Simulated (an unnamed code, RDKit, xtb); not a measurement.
**Isomers of C2H5ClFGa, a sample narrowed down**

A sample of isomers of C2H5ClFGa is drawn. Aim: find which of them has the lowest free energy at 298.15 K, then its properties. The sample is small against all isomers, and the most stable one of this formula need not be in it.

Plan: many cheap relaxations first (GFN2-xTB), then density-functional screening, relaxation at B3LYP/def2-SVP, vibrations (at GFN2-xTB) and a final energy. The numbers are computed, not measured.

2 further runs of the same task are left out: 2 set aside as unsound or not needed.

## 1. Candidates

Isomers were taken from a list of plausible structures; this is a sample, not all of them. That gives 4 candidates.

| label | SMILES | spin |
| --- | --- | --- |
| c008 | F[CH2][GaH][CH2]Cl | singlet |
| c165 | [CH3][Ga]([Cl])[CH2]F | singlet |
| c753 | [CH3][GaH][C@@H](F)Cl | singlet |
| c771 | [CH3][Ga]([F])[CH2]Cl | singlet |

Candidates are built by distance geometry, with a force field where one applies, in up to four conformers (letters a to d).

## 2. First filter: tight binding

All 7 starts are relaxed the same way. One of them, c753a (taken from a list of positional isomers, embedded by distance geometry and UFF), in full:

File start.xyz:

```xyz
10
c753a
C      0.109696    -0.847492    -1.318067
C      2.063596     0.042210     0.337855
Cl     3.285865     0.925527    -0.627427
F      2.693960    -0.978520     1.039836
Ga     0.773462    -1.029505     0.271587
H      0.445265    -0.636100    -2.367678
H     -0.025877    -1.956620    -1.262136
H     -0.877677    -0.319798    -1.180198
H     -0.381926    -1.172108     1.493126
H      1.617187     0.794209     1.031926
```

Launch:

```
$ xtb start.xyz --gfn 2 --opt
```

Log (excerpt; [...] marks lines left out):

```text
* xtb version 6.7.1
[...]
          :  # basis functions                  37          :
[...]
          :  # electrons                        30          :
[...]
          :  Hamiltonian                  GFN2-xTB          :
[...]
          :  net charge                          0          :
          :  unpaired electrons                  0          :
[...]
   *** convergence criteria satisfied after 14 iterations ***
[...]
   *** GEOMETRY OPTIMIZATION CONVERGED AFTER 59 ITERATIONS ***
[...]
   *** convergence criteria satisfied after 3 iterations ***
[...]
         ::                     SUMMARY                     ::
         :::::::::::::::::::::::::::::::::::::::::::::::::::::
         :: total energy             -17.283192174840 Eh    ::
         :: gradient norm              0.000487851945 Eh/a0 ::
         :: HOMO-LUMO gap              4.977280923607 eV    ::
         ::.................................................::
         :: SCC energy               -17.373082596019 Eh    ::
         :: -> isotropic ES            0.022823807017 Eh    ::
         :: -> anisotropic ES         -0.000845345723 Eh    ::
         :: -> anisotropic XC         -0.000044134860 Eh    ::
         :: -> dispersion             -0.005804302350 Eh    ::
         :: repulsion energy           0.089890421179 Eh    ::
         :: add. restraining           0.000000000000 Eh    ::
         :: total charge              -0.000000000000 e     ::
         :::::::::::::::::::::::::::::::::::::::::::::::::::::
[...]
        15        2.0000           -0.4035489             -10.9811 (HOMO)
        16                         -0.2206372              -6.0038 (LUMO)
[...]
     #   Z          covCN         q      C6AA      α(0)
     1   6 C        3.630    -0.151    23.893     7.039
     2   6 C        3.439     0.087    21.661     7.073
     3  17 Cl       1.660    -0.025    99.983    15.298
     4   9 F        0.837    -0.196    11.192     3.952
     5  31 Ga       3.401     0.009   218.555    33.153
     6   1 H        0.924     0.074     2.042     2.235
     7   1 H        0.924     0.073     2.049     2.238
     8   1 H        0.924     0.083     1.948     2.183
     9   1 H        0.905    -0.019     3.411     2.890
    10   1 H        0.924     0.064     2.151     2.293
[...]
     #   Z sym  total        # sym  WBO       # sym  WBO       # sym  WBO
 ---------------------------------------------------------------------------
     1   6 C    3.981 --     5 Ga   0.962     7 H    0.933     6 H    0.930
                             8 H    0.917     9 H    0.141
     2   6 C    3.557 --    10 H    0.953     4 F    0.952     3 Cl   0.855
                             5 Ga   0.664
     3  17 Cl   1.491 --     2 C    0.855     5 Ga   0.551
     4   9 F    1.155 --     2 C    0.952     5 Ga   0.136
     5  31 Ga   3.304 --     1 C    0.962     9 H    0.781     2 C    0.664
                             3 Cl   0.551     4 F    0.136
     6   1 H    0.995 --     1 C    0.930
     7   1 H    0.995 --     1 C    0.933
     8   1 H    0.993 --     1 C    0.917
     9   1 H    1.000 --     5 Ga   0.781     1 C    0.141
    10   1 H    0.996 --     2 C    0.953
[...]
molecular dipole:
                 x           y           z       tot (Debye)
 q only:       -0.462       0.164      -1.010
   full:       -0.400       0.105      -1.023       2.804
molecular quadrupole (traceless):
[...]
          | TOTAL ENERGY              -17.283192174840 Eh   |
          | GRADIENT NORM               0.000487851945 Eh/α |
          | HOMO-LUMO GAP               4.977280923607 eV   |
           -------------------------------------------------
[...]
```

## 3. What the search left

7 of the 7 relaxations converged; 3 ended on a minimum already found. 4 distinct structures remain:

| label | start | SMILES after | spin | energy (kcal/mol) | note |
| --- | --- | --- | --- | --- | --- |
| c771d | drawn | [CH3][Ga]1([F])[CH2][Cl]1 ‡ | singlet | 0.0 | bonds changed |
| c165a | drawn | [CH3][Ga]([Cl])[CH2]F | singlet | 4.5 |  |
| c753a | drawn | [CH3][GaH]1[Cl][CH]1[F] ‡ | singlet | 46.1 | bonds changed |
| c008a | drawn | [F][CH2][GaH]1[CH2][Cl]1 ‡ | singlet | 50.4 | bonds changed |

‡ marks the bonded skeleton alone, with all bonds drawn single: no Lewis structure was assigned that passes a check against the bond lengths.

## 4. Screening with a density functional

A choice of the minima (the low ones first, few conformers of a pattern, up to a cap) and the lowest that fell apart get a single point at r2SCAN-D4/def2-SVP on the tight-binding geometry, and one at HF/STO-3G for comparison. The lowest singlets are also tried as triplets at the same geometry (label ending in t). The first, c771d:

File input.yaml:

```yaml
crystal:
  periodic: [false, false, false]
  atoms:
    - {symbol: C, position_ang: [-1.043110, -0.181364, 0.394625]}
    - {symbol: C, position_ang: [2.442371, 0.547654, 1.498559]}
    - {symbol: Cl, position_ang: [1.878069, -0.672986, 2.728543]}
    - {symbol: F, position_ang: [1.667161, -1.540612, -0.666347]}
    - {symbol: Ga, position_ang: [0.980096, -0.297839, 0.376681]}
    - {symbol: H, position_ang: [-1.396073, 0.376159, -0.472765]}
    - {symbol: H, position_ang: [-1.395707, 0.304364, 1.302765]}
    - {symbol: H, position_ang: [-1.443410, -1.194954, 0.342215]}
    - {symbol: H, position_ang: [2.368497, 1.526514, 1.965377]}
    - {symbol: H, position_ang: [3.482306, 0.313245, 1.272957]}
basis:
  gaussian: {orbitals: def2-SVP}
hamiltonian: {xc: {name: r2SCAN}, dispersion: d4}
total_charge: 0
scf: {lower_state_search: off}
output: {orbitals: {seedname: orbitals}}
```

Launch:

```
$ dft run input.yaml --threads 2 --pin off --max-ram 5220MiB --events-out events.jsonl --progress --plain --runs-dir runs
```

Log (excerpt; [...] marks lines left out):

```text
Warning: RAYON_NUM_THREADS=2 ignored (pool sized by the plan → 2); use --threads N
Functional definition: r2SCAN
  name "r2SCAN"
[...]
1304 factors; their error is unknown
[...]
mean field -69756.48304797 eV, -2563.5034693703 hartree, gradient 8.6e-6 eV, S^2 0.000000; 0 other end points of the search recorded, 0 dependent functions left out
reference -69756.48305936 eV, -2563.5034697891 hartree; 37, 37 occupied and 80, 80 virtual orbitals, 1304 factors
Total energy: -69756.53601479 eV, -2563.5054158653 hartree
Checks for a lower state left out: stability, starts, cluster_reference, orbital_swaps, neighbouring_geometries, increment
```

Wall time 6.3 s (2 threads of Intel Xeon at 2.50GHz (Skylake/Cascade Lake), shared host).

Relative energies in kcal/mol, each column from its lowest structure that stays in one piece:

| label | SMILES | spin | GFN2-xTB | HF/STO-3G | r2SCAN-D4/def2-SVP |
| --- | --- | --- | --- | --- | --- |
| c771d | [CH3][Ga]1([F])[CH2][Cl]1 ‡ | singlet | 0.0 | 26.1 | 0.0 |
| c165a | [CH3][Ga]([Cl])[CH2]F | singlet | 4.5 | 0.0 | 2.4 |
| c753a | [CH3][GaH]1[Cl][CH]1[F] ‡ | singlet | 46.1 | 45.6 | 47.7 |
| c008a | [F][CH2][GaH]1[CH2][Cl]1 ‡ | singlet | 50.4 | 55.6 | 56.5 |
| c165at | [CH3][Ga]([Cl])[CH2]F | triplet | – | – | 107.2 |
| c771dt | [CH3][Ga]1([F])[CH2][Cl]1 ‡ | triplet | – | – | 118.2 |
| c753at | [CH3][GaH]1[Cl][CH]1[F] ‡ | triplet | – | – | 163.4 |

‡ marks the bonded skeleton alone, with all bonds drawn single: no Lewis structure was assigned that passes a check against the bond lengths.

## 5. Relaxing the best candidates

3 candidates are relaxed at B3LYP/def2-SVP (chosen among the lowest in one piece). The first, c771d:

Changes to input.yaml since step 4:

```diff
@@ -1 +1,3 @@
+basis:
+  gaussian: {orbitals: def2-SVP}
 crystal:
@@ -13,7 +15,4 @@
     - {symbol: H, position_ang: [3.482306, 0.313245, 1.272957]}
-basis:
-  gaussian: {orbitals: def2-SVP}
-hamiltonian: {xc: {name: r2SCAN}, dispersion: d4}
-total_charge: 0
+relax: {f_tol: 0.006}
+hamiltonian: {xc: {name: B3LYP}}
 scf: {lower_state_search: off}
-output: {orbitals: {seedname: orbitals}}
```

Launch:

```
$ dft run input.yaml --threads 2 --pin off --max-ram 5220MiB --events-out events.jsonl --progress --plain --runs-dir runs
```

Log (excerpt; [...] marks lines left out):

```text
Warning: RAYON_NUM_THREADS=2 ignored (pool sized by the plan → 2); use --threads N
[...]
Functional definition: B3LYP
  name "B3LYP"
[...]
1244 factors; integrals over basis functions are off by at most 3.6e-4 eV
[...]
mean field -69761.64731077 eV, -2563.6932525277 hartree, gradient 3.0e-6 eV, S^2 0.000000; 0 other end points of the search recorded, 0 dependent functions left out
[...]
reference -69761.64757305 eV, -2563.6932621667 hartree; 37, 37 occupied and 80, 80 virtual orbitals, 1244 factors
relax step   1: F+E_penalty+E_count = -69761.64731077 eV  Δ(F+E_penalty+E_count) = +0.000e0 eV  max|allowed force component| = 1.100e0 eV/Å  Δτ_max = 0.0000 Å  (15 SCF iters, accepted)
[...]
relax step   4: F+E_penalty+E_count = -69761.85202715 eV  Δ(F+E_penalty+E_count) = -8.227e-3 eV  max|allowed force component| = 2.884e-1 eV/Å  Δτ_max = 0.0829 Å  (19 SCF iters, accepted)
[...]
Atom 1 at     2.353589     0.429528     1.568696 Å, force     0.000575     0.000213     0.000716 eV/Å
Atom 2 at     2.182700    -0.645722     3.044550 Å, force    -0.000019     0.000214    -0.000383 eV/Å
Atom 3 at     1.630511    -1.452424    -0.800534 Å, force     0.000387    -0.000348    -0.000785 eV/Å
Atom 4 at     0.949587    -0.332159     0.393287 Å, force    -0.000347    -0.000322     0.000754 eV/Å
Atom 5 at    -1.312710     0.363393    -0.538435 Å, force     0.000193    -0.000469     0.000183 eV/Å
Atom 6 at    -1.379477     0.386300     1.251937 Å, force    -0.000340    -0.000109    -0.000279 eV/Å
Atom 7 at    -1.457117    -1.168838     0.358009 Å, force     0.000363     0.000031     0.000399 eV/Å
Atom 8 at     2.204418     1.464812     1.901125 Å, force     0.000210    -0.000065     0.000365 eV/Å
Atom 9 at     3.373818     0.300811     1.186124 Å, force    -0.001197    -0.000130    -0.000590 eV/Å
Dipole moment:    -0.235340     0.535270     0.076035 e Å
Checks for a lower state left out: stability, starts, cluster_reference, orbital_swaps, neighbouring_geometries, increment
```

Run time: 2.3 min. Hardware: 2 threads of Intel Xeon at 2.50GHz (Skylake/Cascade Lake), shared host.

Energy change by step (eV): 0.0000, -0.1479, -0.1965, -0.2047, -0.2103, -0.2120, -0.2121, -0.2122, -0.2117, -0.2123, -0.2123, -0.2123, -0.2123.

After the run. Bond lengths: C2–Cl3 1.834 Å, C1–Ga5 1.962 Å, C2–Ga5 1.983 Å, F4–Ga5 1.773 Å, C1–H6 1.102 Å, C1–H7 1.099 Å, C1–H8 1.101 Å, C2–H9 1.098 Å, C2–H10 1.097 Å. Some angles: Cl3–C2–Ga5 100.7°, C1–Ga5–C2 132.6°, C1–Ga5–F4 115.5°, C2–Ga5–F4 111.7°, Cl3–C2–H9 107.3°, Cl3–C2–H10 107.4°, Ga5–C2–H9 116.5°, Ga5–C2–H10 114.0°, Ga5–C1–H6 109.0°, Ga5–C1–H7 112.1°.

(Part 1 of 2 ends here.)
